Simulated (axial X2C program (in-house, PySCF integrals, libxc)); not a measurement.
# ScBe: bond curves with and without spin–orbit coupling, part 2 of 2

Computed with an in-house X2C program for linear molecules on PySCF integrals; all-electron X2C, Sc dyall-cv3z, Be dyall-cv3z.

**9. PBE0, 2c**

State followed: Ω = 3/2 (excess of +ω over −ω: ω = 3/2). The scan is laid around 2.416 Å, a first estimate of the minimum, and this SCF restarts from the orbitals of the search.

Output at 2.416 Å:

```text
two-component X2C + atomic mean field  PBE0
basis functions 185  fitting functions 935  grid points 5081
iter        total energy     max residual
   1       -778.505691167     1.25e-05
   2       -778.505691170     7.48e-06
converged
one-electron -1101.77687547  Coulomb 346.92843166  exact exchange -10.26092430  xc functional -31.63154762  nuclear repulsion 18.39854541  atomic mean-field constant -0.16332085
```

Along the bond, energies from the lowest point:

```
R (Å)  E (eV)  μ (D)  HOMO (eV)  LUMO (eV)  iterations
2.199  0.1397  -1.67      -4.19      -1.83          49
2.271  0.0564  -1.78      -4.22      -1.85          43
2.344  0.0125  -1.88      -4.25      -1.87          38
2.416  0.0000  -1.98      -4.28      -1.88           2
2.501  0.0158  -2.06      -4.18      -1.90          35
2.585  0.0556  -2.13      -4.08      -1.91          30
2.694  0.1309  -2.19      -3.95      -1.92          29
```

Dipoles are positive if Be is the positive end.

Outer spinors at the reference distance:

```
   ω  occupied  ε (eV)              atomic character    λ mixture
 3/2       yes  -35.25                     100% Sc p       100% π
 1/2       yes  -34.51                     100% Sc p  93% π, 7% σ
-3/2       yes  -34.25                     100% Sc p       100% π
-1/2       yes  -33.58                      98% Sc p  99% σ, 1% π
 1/2       yes   -7.21  52% Be s, 27% Sc s, 10% Sc p       100% σ
-1/2       yes   -6.13  49% Be s, 24% Sc s, 12% Sc p       100% σ
-1/2       yes   -4.31   74% Sc d, 21% Be p, 3% Sc p       100% π
 3/2       yes   -4.30   74% Sc d, 21% Be p, 3% Sc p       100% π
 1/2       yes   -4.28  37% Sc s, 26% Be p, 26% Sc p       100% σ
-1/2        no   -1.88  39% Sc s, 25% Sc p, 25% Be p       100% σ
 1/2        no   -1.59  46% Be p, 21% Sc d, 14% Sc s       100% σ
-1/2        no   -1.55  58% Sc p, 25% Be p, 16% Sc d       100% π
 3/2        no   -1.54  58% Sc p, 25% Be p, 16% Sc d       100% π
```

PBE0 fields in the half plane through the axis: z from -2.4 to 4.8 Å across, distance from the axis 0.15 to 2.25 Å upwards; Sc lies at z = 0 and Be at z = 2.416 Å; the ELF is damped to zero where the density is low.

log10 density (e/bohr³). Ten even steps from ' ' (-4.21 ) to '@' (1.39 ):
```
........::::::::::::::::::::::::::::::......      
....::::::::::::::::::::------::::::::::::....    
..::::::::----::::--------------------::::::....  
::::::--------------------======--------::::::....
::::------============================----::::....
::::----====++******++==================----::::..
::::----==++**######**++======++++++====----::::..
::::----==++**##@@##**++====++**%%**====----::::..
```

ELF. Ten even steps from '0' (0.00 ) to '9' (1.00 ):
```
1356652101234444443210000
3688863101356667766642100
5788862001467888888875310
7888751000268889999987620
7877532101247899999998751
7764335766435886348999862
6642137868722750002899873
6530027181711515990799974
```

Re = 2.414 Å, ωe = 411 cm⁻¹, ωexe = 3.54 cm⁻¹, Be = 0.3854 cm⁻¹, De = 0.455 eV, μ = -1.97 D.

**10. HF, 2c**

Output at 2.416 Å:

```text
two-component X2C + atomic mean field  HF
basis functions 185  fitting functions 935  grid points 5081
iter        total energy     max residual
   1       -777.656916445     1.83e-01
   2       -777.671342671     7.78e-03
   3       -777.673279141     2.27e-02
   4       -777.674080014     8.16e-03
   5       -777.674452312     3.10e-03
   6       -777.674606804     4.16e-03
   7       -777.674902762     2.91e-03
   8       -777.675586866     3.47e-03
   9       -777.676659597     5.43e-03
  10       -777.676985028     6.34e-03
  11       -777.677808408     9.41e-03
  12       -777.679272349     1.34e-02
  13       -777.680852887     1.00e-02
  14       -777.681206216     1.98e-03
  15       -777.681441253     4.96e-03
  16       -777.681534047     3.73e-03
  17       -777.681638803     1.58e-03
  18       -777.682035314     8.19e-03
  19       -777.682468491     1.70e-02
  20       -777.682578124     3.04e-02
  21       -777.683903928     2.28e-02
  22       -777.685588865     1.55e-02
  23       -777.687128335     3.93e-03
  24       -777.687450845     5.00e-03
  25       -777.687566479     7.39e-04
  26       -777.687590180     4.65e-04
  27       -777.687604369     2.38e-04
  28       -777.687610579     2.13e-04
  29       -777.687612405     1.52e-04
  30       -777.687613432     1.26e-04
  31       -777.687614040     1.16e-04
  32       -777.687614737     9.91e-05
  33       -777.687615518     9.55e-05
  34       -777.687616279     1.16e-04
  35       -777.687616852     1.14e-04
  36       -777.687617230     7.91e-05
  37       -777.687617442     4.18e-05
  38       -777.687617522     1.71e-05
  39       -777.687617540     5.76e-06
  40       -777.687617542     3.52e-06
  41       -777.687617543     3.19e-06
  42       -777.687617544     2.66e-06
converged
one-electron -1100.23873609  Coulomb 345.40600117  exact exchange -41.09010718  xc functional 0.00000000  nuclear repulsion 18.39854541  atomic mean-field constant -0.16332085
```

No constants are quoted: too few points lie around the minimum for a second fit to confirm the first.

**11. BP86, 2c**

Output at 2.416 Å:

```text
two-component X2C + atomic mean field  BP86
basis functions 185  fitting functions 935  grid points 5081
iter        total energy     max residual
   1       -778.825506998     1.14e-01
   2       -778.827721010     3.68e-03
   3       -778.827874511     1.18e-02
   4       -778.827943386     3.63e-03
   5       -778.827979540     1.90e-03
   6       -778.827984497     3.27e-04
   7       -778.827986391     4.47e-04
   8       -778.827986806     1.59e-04
   9       -778.827987050     2.33e-05
  10       -778.827987085     9.03e-06
  11       -778.827987090     5.95e-06
converged
one-electron -1101.94290383  Coulomb 347.09732849  exact exchange 0.00000000  xc functional -42.21763631  nuclear repulsion 18.39854541  atomic mean-field constant -0.16332085
```

Re = 2.425 Å, ωe = 407 cm⁻¹, ωexe = 3.14 cm⁻¹, Be = 0.3819 cm⁻¹, De = 0.775 eV, μ = -2.14 D.

**12. Correlated methods, 2c**

Correlated methods: 13 electrons correlated (frozen shells, counted by type: Sc 2 s, 1 p; Be 1 s), 281 virtual spinors in MP2, 90 natural virtuals in coupled cluster.

Output of the correlated part at 2.416 Å:

```text
correlated 13  virtual 281  natural virtual 90  E(MP2) -0.341420494  MP2 remainder -0.017827448
iter   CCSD correlation   residual
   1     -0.346713318   1.58e-01
   2     -0.360268135   9.00e-02
   3     -0.363850345   5.54e-02
   4     -0.366313015   3.63e-02
   5     -0.367979670   1.91e-02
   6     -0.368627005   1.04e-02
   7     -0.368759211   5.58e-03
   8     -0.368784763   3.41e-03
   9     -0.368810948   2.19e-03
  10     -0.368835438   1.25e-03
  11     -0.368837352   6.89e-04
  12     -0.368838001   3.24e-04
  13     -0.368838177   1.75e-04
  14     -0.368841304   9.79e-05
  15     -0.368843580   6.11e-05
  16     -0.368845868   3.88e-05
  17     -0.368847090   2.40e-05
  18     -0.368847490   1.32e-05
  19     -0.368847738   8.26e-06
  20     -0.368847876   4.86e-06
  21     -0.368847933   2.42e-06
  22     -0.368847962   1.39e-06
  23     -0.368847954   8.60e-07
(T) -0.014805848  T1 0.1021  D1 0.2173  max T2 0.103
```

MP2: No constants are quoted: the reference is strongly spin-contaminated.

CCSD: Re = 2.418 Å, ωe = 416 cm⁻¹, Be = 0.3841 cm⁻¹, De = -0.703 eV. T1 at Re = 0.072 (Lee–Taylor, the printed value over √2).

CCSD(T): Re = 2.380 Å, ωe = 433 cm⁻¹, Be = 0.3963 cm⁻¹, De = -0.586 eV. T1 at Re = 0.073 (Lee–Taylor, the printed value over √2).

**13. A higher determinant, 2c**

State: Ω = 1/2 (excess of +ω over −ω: 2 × ω = -1/2, ω = 3/2).

Output at the reference distance:

```text
two-component X2C + atomic mean field  PBE0
basis functions 185  fitting functions 935  grid points 5081
iter        total energy     max residual
   1       -778.499317624     1.33e-05
   2       -778.499317628     6.83e-06
converged
one-electron -1101.57795041  Coulomb 346.72572494  exact exchange -10.26069686  xc functional -31.62161985  nuclear repulsion 18.39854541  atomic mean-field constant -0.16332085
```

```
R (Å)  E above the lowest PBE0 point (eV)
2.199                               0.274
2.271                               0.203
2.344                               0.172
2.416                               0.173
2.501                               0.207
2.585                               0.267
2.694                               0.369
```

Re = 2.375 Å, ωe = 449 cm⁻¹, ωexe = 2.91 cm⁻¹, Be = 0.398 cm⁻¹, μ = -1.70 D. Te = 0.17 eV.

**14. The 2c curves together**

Energy (eV) of the followed determinant, 2c, from each level's lowest point:

```
R (Å)   PBE0     HF  MP2 (spin-contaminated)   CCSD  CCSD(T)   BP86
2.199  0.140  0.394                    0.122  0.138    0.101  0.152
2.271  0.056  0.254                    0.056  0.058    0.031  0.065
2.344  0.013  0.149                    0.015  0.014    0.001  0.016
2.416  0.000  0.075                    0.000  0.000    0.000  0.000
2.501  0.016  0.022                    0.019  0.015    0.030  0.012
2.585  0.056  0.000                    0.072  0.058    0.087  0.049
2.694  0.131  0.005                    0.168  0.141    0.185  0.122
```

Time for the job: 4.7 min (1 thread of Arm Neoverse V1, shared host); peak memory 0.81 GiB.

**15. What came out**

This closing draws on all 2 parts.

Lowest determinant that the search found at its distance, spin-free: M_S = 3/2, Λ = 0 (beyond closed shells: σα, π+α, π-α).

Lowest determinant that the search found at its distance, 2c: Ω = 3/2 (excess of +ω over −ω: ω = 3/2).

```json
{"Hamiltonian": "spin-free", "level": "PBE0", "Re (Å)": "2.413", "ωe (cm⁻¹)": "411", "De (eV)": "0.454", "μ (D)": "-1.97"}
{"Hamiltonian": "spin-free", "level": "BP86", "Re (Å)": "2.425", "ωe (cm⁻¹)": "407", "De (eV)": "0.773", "μ (D)": "-2.14"}
{"Hamiltonian": "2c", "level": "PBE0", "Re (Å)": "2.414", "ωe (cm⁻¹)": "411", "De (eV)": "0.455", "μ (D)": "-1.97"}
{"Hamiltonian": "2c", "level": "CCSD", "Re (Å)": "2.418", "ωe (cm⁻¹)": "416", "De (eV)": "-0.703", "μ (D)": "n/a"}
{"Hamiltonian": "2c", "level": "CCSD(T)", "Re (Å)": "2.380", "ωe (cm⁻¹)": "433", "De (eV)": "-0.586", "μ (D)": "n/a"}
{"Hamiltonian": "2c", "level": "BP86", "Re (Å)": "2.425", "ωe (cm⁻¹)": "407", "De (eV)": "0.775", "μ (D)": "-2.14"}
```

Dipoles are positive if Be is the positive end. No constants: spin-free HF (the lowest point is the long end of the scan); spin-free MP2 (the reference changes its character somewhere along the scan, so the fit is set aside); spin-free CCSD (the reference changes its character somewhere along the scan, so the fit is set aside); spin-free CCSD(T) (the reference changes its character somewhere along the scan, so the fit is set aside); 2c HF (too few points lie around the minimum for a second fit to confirm the first); 2c MP2 (the reference is strongly spin-contaminated).

Time per point (s) on 1 thread of Arm Neoverse V1, shared host (2c runs; CCSD comes with the CCSD(T) run); the times are rough: PBE0 1.4, CCSD(T) 12, BP86 0.83.

At PBE0, going from spin-free to two-component changes Re by 0 mÅ, ωe by -0.1 %; the spin-free picture holds up (part of it comes from the scalar share of the two-electron terms). De moves by 0.00 eV; both De rest on single-determinant atoms, which can miss part of an open shell's spin–orbit lowering. De is negative at CCSD, CCSD(T): there the minimum lies above the ground-state fragments.

De refers to Sc + Be, each in the lowest determinant found, which need not be this curve's own limit. The state is a single determinant with fixed occupations, the lowest that a limited PBE0 search found. De is counted from the lowest determinant-based energies of the atoms at the same level, without counterpoise correction. Density functionals use the spin component along the axis (collinear). Coupled cluster ran in a truncated set of natural virtual spinors; the MP2 energy of the rest was added. With several unpaired electrons one determinant need not be a pure state. The spin-free determinant is spin-contaminated at some levels. T1 at Re is 0.073 (Lee–Taylor), above the customary mark of 0.02.

Time and hardware: 13 timed runs behind this (inputs of 2 atoms) needed 4.6 to 87 s of wall time each (median 7.8 s), on one thread of Arm Neoverse V1. The machines were shared with other jobs.
